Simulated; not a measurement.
# TlGeF3: the cost of one run

Method: DFT r2SCAN, scalar-relativistic, plane waves, PAW.

## Step 1: The system as given

It takes space group P4mm (No. 99, tetragonal). The conventional cell has a = 4.597 Å, b = 4.597 Å, c = 4.654 Å, α = 90.00°, β = 90.00°, γ = 90.00°. Tl (site symmetry 4mm) has 12 F at 3.22 to 3.32 Å in its first shell of neighbours. Ge (site symmetry 4mm) is surrounded by 5 F at 2.14 to 2.30 Å. F (site symmetry 4mm) has 1 Ge at 2.14 Å in its first shell of neighbours. F (site symmetry 2mm) is surrounded by 2 Ge at 2.30 Å and 4 Tl at 3.22 to 3.32 Å.

Coordinates:

```cif
data_structure
_symmetry_space_group_name_H-M 'P4mm'
_symmetry_Int_Tables_number 99
_cell_length_a 4.5967
_cell_length_b 4.5967
_cell_length_c 4.6543
_cell_angle_alpha 90.000
_cell_angle_beta 90.000
_cell_angle_gamma 90.000
_cell_volume 98.34
loop_
_atom_site_label
_atom_site_type_symbol
_atom_site_symmetry_multiplicity
_atom_site_Wyckoff_symbol
_atom_site_fract_x
_atom_site_fract_y
_atom_site_fract_z
_atom_site_occupancy
Tl1 Tl 1 a 0.00000 0.00000 0.00000 1
Ge1 Ge 1 b 0.50000 0.50000 0.51500 1
F1 F 1 b 0.50000 0.50000 0.97500 1
F2 F 2 c 0.00000 0.50000 0.48500 1
```

(A quick probe on a coarse mesh, which set the mesh and smearing, is not shown.)

## Step 3: Coarse relaxation

input.yaml reads:

```yaml
crystal:
  lattice:
    - [4.5967149632, 0.0, 0.0]
    - [0.0, 4.5967149632, 0.0]
    - [0.0, 0.0, 4.6543179076]
  atoms:
    - { symbol: Tl, position: [0.0, 0.0, 0.0] }
    - { symbol: Ge, position: [0.5, 0.5, 0.515] }
    - { symbol: F, position: [0.5, 0.5, 0.975] }
    - { symbol: F, position: [0.0, 0.5, 0.485] }
    - { symbol: F, position: [0.5, 0.0, 0.485] }
basis:
  ecutwfc: 500
kpoints:
  mp_grid: { grid: [4, 4, 4] }
hamiltonian:
  xc: r2scan
scf:
  occupations: { method: gaussian, width: 0.1 }
  lower_state_search: "off"
output:
  forces: true
  stress: true
  eigenvalues: true
relax:
  adjacent_minimum: "off"
  f_tol: 0.04
  max_steps: 70
  cell: { stress_tol: 0.4 }
```

Command:

```bash
$ dft run input.yaml --threads 1 --pin off --max-ram 2560MiB --backend cpu --events-out ev --progress --plain --runs-dir out
```

What time and memory should one allow on 1 thread of Arm Neoverse V2, shared host?

About 3 min, with a peak of 0.54 GiB.
